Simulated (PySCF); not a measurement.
# trichlorogallium (GaCl₃): NMR shifts at several levels of theory, part 2 of 2

PySCF 2.14.0. Atoms count from 0. The steps go on from the part before.

### Step 8. Nuclear shieldings: CAM-B3LYP/pcSseg-2

Job settings and geometry (Å):

```
{"job": {"kind": "nmr", "xc": "CAM-B3LYP", "basis": "pcSseg-2", "pop": false}, "charge": 0, "multiplicity": 1}
Cl    -1.739709    -1.578811    -0.077141
Ga    -0.304597    -0.020318    -0.075135
Cl     1.768024    -0.466169    -0.069951
Cl    -0.972942     1.990520    -0.074633
```

Method: GIAO CAM-B3LYP/pcSseg-2 NMR shielding, non-relativistic, gas phase.

Standard output:

```text
coarse grid: 26368 points
cycle   1  E = -3305.7633836692  dE = -2.234e-01  |g| = 1.242e+00  |ddm| = 1.834e+00
cycle   2  E = -3305.6585699756  dE =  1.048e-01  |g| = 1.704e+00  |ddm| = 1.150e+00
cycle   3  E = -3305.9006617867  dE = -2.421e-01  |g| = 6.009e-02  |ddm| = 6.206e-01
cycle   4  E = -3305.9008182854  dE = -1.565e-04  |g| = 3.019e-02  |ddm| = 5.268e-02
cycle   5  E = -3305.9010224688  dE = -2.042e-04  |g| = 2.879e-03  |ddm| = 2.440e-02
cycle   6  E = -3305.9010250726  dE = -2.604e-06  |g| = 9.306e-04  |ddm| = 4.316e-03
final grid: 48528 points
cycle   7  E = -3305.9010017689  dE = -2.712e-07  |g| = 7.482e-04  |ddm| = 1.479e-03
cycle   8  E = -3305.9010017883  dE = -1.936e-08  |g| = 8.364e-04  |ddm| = 6.905e-04
cycle   9  E = -3305.9010018364  dE = -4.815e-08  |g| = 1.231e-04  |ddm| = 2.480e-04
cycle  10  E = -3305.9010018381  dE = -1.731e-09  |g| = 1.519e-05  |ddm| = 6.387e-05
cycle  11  E = -3305.9010018382  dE = -1.137e-10  |g| = 8.092e-06  |ddm| = 3.107e-05
converged SCF energy = -3305.9010018382

GIAO shielding tensors (ppm)
atom      isotropic    diamagn.    paramagn.     s11        s22        s33       span
  0 Cl     848.043    1147.994    -299.952    693.689    830.230   1020.209    326.520
  1 Ga    1361.181    2640.297   -1279.115   1137.121   1468.764   1477.660    340.539
  2 Cl     850.634    1148.252    -297.618    694.239    834.579   1023.084    328.844
  3 Cl     847.986    1148.077    -300.092    693.526    830.097   1020.333    326.807
```

Run time: 37 s. Hardware: 1 thread of Arm Neoverse N1, shared host; peak memory 0.96 GiB.

In short: δ Cl0 86, Ga1 345 ppm (means over like atoms).

### Step 9. NMR shieldings: wB97X-D/pcSseg-2

Job settings and geometry (Å):

```
{"job": {"kind": "nmr", "xc": "wB97X-D", "basis": "pcSseg-2", "pop": false}, "charge": 0, "multiplicity": 1}
Cl    -1.739709    -1.578811    -0.077141
Ga    -0.304597    -0.020318    -0.075135
Cl     1.768024    -0.466169    -0.069951
Cl    -0.972942     1.990520    -0.074633
```

Level: GIAO wB97X-D/pcSseg-2 NMR shielding, non-relativistic, gas phase.

Standard output:

```text
coarse grid: 26368 points
cycle   1  E = -3305.6561261017  dE = -2.476e-01  |g| = 1.185e+00  |ddm| = 1.821e+00
cycle   2  E = -3305.5950470747  dE =  6.108e-02  |g| = 1.546e+00  |ddm| = 1.106e+00
cycle   3  E = -3305.7906995473  dE = -1.957e-01  |g| = 7.154e-02  |ddm| = 5.384e-01
cycle   4  E = -3305.7910651360  dE = -3.656e-04  |g| = 3.639e-02  |ddm| = 6.752e-02
cycle   5  E = -3305.7913537234  dE = -2.886e-04  |g| = 3.249e-03  |ddm| = 2.814e-02
cycle   6  E = -3305.7913600085  dE = -6.285e-06  |g| = 9.985e-04  |ddm| = 7.019e-03
final grid: 48528 points
cycle   7  E = -3305.7910028960  dE = -2.273e-06  |g| = 8.956e-04  |ddm| = 3.613e-03
cycle   8  E = -3305.7910029602  dE = -6.422e-08  |g| = 7.219e-04  |ddm| = 1.003e-03
cycle   9  E = -3305.7910030259  dE = -6.566e-08  |g| = 2.321e-04  |ddm| = 4.405e-04
cycle  10  E = -3305.7910030306  dE = -4.764e-09  |g| = 5.238e-05  |ddm| = 9.190e-05
cycle  11  E = -3305.7910030316  dE = -9.418e-10  |g| = 1.473e-05  |ddm| = 7.039e-05
converged SCF energy = -3305.7910030316

GIAO shielding tensors (ppm)
atom      isotropic    diamagn.    paramagn.     s11        s22        s33       span
  0 Cl     854.767    1147.810    -293.044    702.894    839.514   1021.892    318.997
  1 Ga    1374.610    2640.637   -1266.026   1151.512   1481.700   1490.618    339.106
  2 Cl     857.288    1148.069    -290.781    703.415    843.712   1024.736    321.320
  3 Cl     854.684    1147.894    -293.210    702.694    839.343   1022.014    319.320
```

Wall time 36 s (1 thread of Arm Neoverse N1, shared host); peak memory 0.95 GiB.

In short: δ Cl0 80, Ga1 337 ppm (means over like atoms).

### Step 10. Shielding tensors: LC-wPBE/pcSseg-2

Job settings and geometry (Å):

```
{"job": {"kind": "nmr", "xc": "LC-wPBE", "basis": "pcSseg-2", "pop": false}, "charge": 0, "multiplicity": 1}
Cl    -1.739709    -1.578811    -0.077141
Ga    -0.304597    -0.020318    -0.075135
Cl     1.768024    -0.466169    -0.069951
Cl    -0.972942     1.990520    -0.074633
```

With the program's defaults for keys left out, this is: GIAO LC-wPBE/pcSseg-2 NMR shielding, non-relativistic, gas phase.

Standard output:

```text
coarse grid: 26368 points
cycle   1  E = -3304.9625148191  dE = -2.676e-01  |g| = 1.303e+00  |ddm| = 1.838e+00
cycle   2  E = -3304.9178441908  dE =  4.467e-02  |g| = 1.644e+00  |ddm| = 1.037e+00
cycle   3  E = -3305.1085445574  dE = -1.907e-01  |g| = 8.274e-02  |ddm| = 4.804e-01
cycle   4  E = -3305.1093084982  dE = -7.639e-04  |g| = 3.614e-02  |ddm| = 7.365e-02
cycle   5  E = -3305.1095822005  dE = -2.737e-04  |g| = 4.433e-03  |ddm| = 2.695e-02
cycle   6  E = -3305.1095949690  dE = -1.277e-05  |g| = 1.027e-03  |ddm| = 1.015e-02
cycle   7  E = -3305.1095954811  dE = -5.121e-07  |g| = 1.237e-04  |ddm| = 2.000e-03
final grid: 48528 points
cycle   8  E = -3305.1094536902  dE = -1.514e-07  |g| = 3.597e-04  |ddm| = 1.146e-03
cycle   9  E = -3305.1094536984  dE = -8.180e-09  |g| = 2.416e-04  |ddm| = 2.862e-04
cycle  10  E = -3305.1094537033  dE = -4.928e-09  |g| = 7.982e-05  |ddm| = 1.287e-04
cycle  11  E = -3305.1094537038  dE = -4.457e-10  |g| = 1.067e-05  |ddm| = 2.159e-05
converged SCF energy = -3305.1094537038

GIAO shielding tensors (ppm)
atom      isotropic    diamagn.    paramagn.     s11        s22        s33       span
  0 Cl     893.293    1147.584    -254.291    754.089    888.855   1036.935    282.846
  1 Ga    1372.501    2640.374   -1267.873   1140.946   1483.837   1492.721    351.775
  2 Cl     895.841    1147.851    -252.011    755.060    892.934   1039.528    284.469
  3 Cl     893.260    1147.669    -254.409    753.970    888.756   1037.053    283.083
```

Wall time 39 s (1 thread of Arm Neoverse N1, shared host); peak memory 0.88 GiB.

This run: δ Cl0 51, Ga1 338 ppm (means over like atoms).

### Step 11. Shielding tensors: PBE0/STO-3G

Job settings and geometry (Å):

```
{"job": {"kind": "nmr", "xc": "PBE0", "basis": "STO-3G", "pop": true}, "charge": 0, "multiplicity": 1}
Cl    -1.739709    -1.578811    -0.077141
Ga    -0.304597    -0.020318    -0.075135
Cl     1.768024    -0.466169    -0.069951
Cl    -0.972942     1.990520    -0.074633
```

With the program's defaults for keys left out, this is: GIAO PBE0/STO-3G NMR shielding, non-relativistic, gas phase.

Standard output:

```text
coarse grid: 26368 points
cycle   1  E = -3267.2756342094  dE = -2.705e+00  |g| = 3.163e-01  |ddm| = 2.662e+00
cycle   2  E = -3260.6393766869  dE =  6.636e+00  |g| = 4.928e+00  |ddm| = 6.211e+00
cycle   3  E = -3267.3004226763  dE = -6.661e+00  |g| = 4.447e-01  |ddm| = 4.798e+00
cycle   4  E = -3267.3541185879  dE = -5.370e-02  |g| = 1.521e-01  |ddm| = 5.484e-01
cycle   5  E = -3267.3627586290  dE = -8.640e-03  |g| = 5.649e-03  |ddm| = 3.668e-01
cycle   6  E = -3267.3627649304  dE = -6.301e-06  |g| = 5.056e-03  |ddm| = 2.457e-02
cycle   7  E = -3267.3627755394  dE = -1.061e-05  |g| = 4.106e-04  |ddm| = 1.104e-02
cycle   8  E = -3267.3627756124  dE = -7.293e-08  |g| = 3.935e-04  |ddm| = 2.432e-03
final grid: 48528 points
cycle   9  E = -3267.3627715669  dE =  3.383e-07  |g| = 1.004e-03  |ddm| = 3.038e-03
cycle  10  E = -3267.3627688032  dE =  2.764e-06  |g| = 2.839e-03  |ddm| = 8.508e-03
cycle  11  E = -3267.3627719654  dE = -3.162e-06  |g| = 1.212e-05  |ddm| = 6.254e-03
cycle  12  E = -3267.3627719656  dE = -1.910e-10  |g| = 6.090e-06  |ddm| = 7.258e-05
converged SCF energy = -3267.3627719656

GIAO shielding tensors (ppm)
atom      isotropic    diamagn.    paramagn.     s11        s22        s33       span
  0 Cl    1038.773    1128.152     -89.379    780.062    998.794   1337.465    557.404
  1 Ga   -1726.480    2602.715   -4329.196  -3358.059  -3070.443   1249.060   4607.119
  2 Cl    1048.028    1128.188     -80.160    779.780   1010.919   1353.385    573.605
  3 Cl    1038.763    1128.168     -89.405    780.222    998.784   1337.285    557.063
```

It took 5.4 s on 1 thread of Arm Neoverse N1, shared host; peak memory 0.49 GiB.

Key values: δ Cl0 -16, Ga1 2380 ppm (means over like atoms).

### Step 12. NMR shieldings: PBE0/6-31G

Job settings and geometry (Å):

```
{"job": {"kind": "nmr", "xc": "PBE0", "basis": "6-31G", "pop": true}, "charge": 0, "multiplicity": 1}
Cl    -1.739709    -1.578811    -0.077141
Ga    -0.304597    -0.020318    -0.075135
Cl     1.768024    -0.466169    -0.069951
Cl    -0.972942     1.990520    -0.074633
```

Level: GIAO PBE0/6-31G NMR shielding, non-relativistic, gas phase.

Standard output:

```text
coarse grid: 26368 points
cycle   1  E = -3304.3854155868  dE = -8.991e-02  |g| = 4.151e-01  |ddm| = 2.469e+00
cycle   2  E = -3304.3678147932  dE =  1.760e-02  |g| = 5.410e-01  |ddm| = 1.924e+00
cycle   3  E = -3304.4604943616  dE = -9.268e-02  |g| = 4.688e-02  |ddm| = 9.399e-01
cycle   4  E = -3304.4608310278  dE = -3.367e-04  |g| = 6.320e-03  |ddm| = 4.906e-02
cycle   5  E = -3304.4608361020  dE = -5.074e-06  |g| = 9.497e-04  |ddm| = 9.071e-03
final grid: 48528 points
cycle   6  E = -3304.4608048177  dE = -1.808e-07  |g| = 8.696e-04  |ddm| = 3.438e-03
cycle   7  E = -3304.4608048196  dE = -1.858e-09  |g| = 9.896e-04  |ddm| = 2.020e-03
cycle   8  E = -3304.4608049268  dE = -1.073e-07  |g| = 4.520e-05  |ddm| = 8.201e-04
cycle   9  E = -3304.4608049275  dE = -6.503e-10  |g| = 7.773e-06  |ddm| = 9.592e-05
converged SCF energy = -3304.4608049275

GIAO shielding tensors (ppm)
atom      isotropic    diamagn.    paramagn.     s11        s22        s33       span
  0 Cl     826.688    1147.078    -320.390    642.010    836.237   1001.817    359.808
  1 Ga    1779.793    2636.157    -856.364   1596.930   1868.684   1873.766    276.836
  2 Cl     829.042    1147.247    -318.205    641.977    840.293   1004.856    362.879
  3 Cl     826.602    1147.135    -320.533    641.794    836.068   1001.945    360.151
```

Wall time 8.1 s (1 thread of Arm Neoverse N1, shared host); peak memory 0.49 GiB.

In short: δ Cl0 104, Ga1 263 ppm (means over like atoms).

### Step 13. Side by side: NMR shifts

Shifts (ppm), means over like atoms, with basis size and wall time:

```tsv
run	Cl0	Ga1	functions	time
PBE0/pcSseg-2	90	323	192	26 s
mPW1PW91/pcSseg-2	89	320	192	26 s
WP04/pcSseg-2	74	239	192	26 s
B97-2/pcSseg-2	84	305	192	26 s
BHandHLYP/pcSseg-2	50	302	192	26 s
CAM-B3LYP/pcSseg-2	86	345	192	37 s
wB97X-D/pcSseg-2	80	337	192	36 s
LC-wPBE/pcSseg-2	51	338	192	39 s
PBE0/STO-3G	-16	2380	45	5.4 s
PBE0/6-31G	104	263	66	8.1 s
```

### Step 14. Outcome

This closing draws on all 2 parts.

| quantity | value |
| --- | --- |
| point group | D3h |
| rotational constants (main isotopes) | 2.17, 2.12, 1.07 GHz |
| 35Cl shifts against HCl (PBE0/pcSseg-2, means over atoms taken as alike) | 90 ppm |
| 71Ga shifts against GaH4- (PBE0/pcSseg-2) | 323 ppm |
| range of the shift of Ga1 | 239 to 2380 ppm |
| property runs in this session | 10, of which 0 failed and 1 gave unsound results |

What this shows: Single values in the summary come from the first run of each kind that ended normally (PBE0/pcSseg-2), which need not be the best level. Relaxing lowered the energy by 0.048 eV in 6 steps; the close pair that moved most is Ga1–Cl2, from 2.074 to 2.120 Å. No frequency check was run at this level, so the end point may be a saddle. At PBE0/pcSseg-2: The largest span, 360 ppm, is at Ga1, where the paramagnetic term is -1245 ppm. In ppm, Ga1 moves most: its shift spreads over 2141 ppm, from 239 (WP04/pcSseg-2) to 2380 (PBE0/STO-3G). A minimal basis is unusable for shieldings, so that end is no result. Spin-orbit coupling is left out, which matters for shieldings and couplings at and beside the heavy atoms.
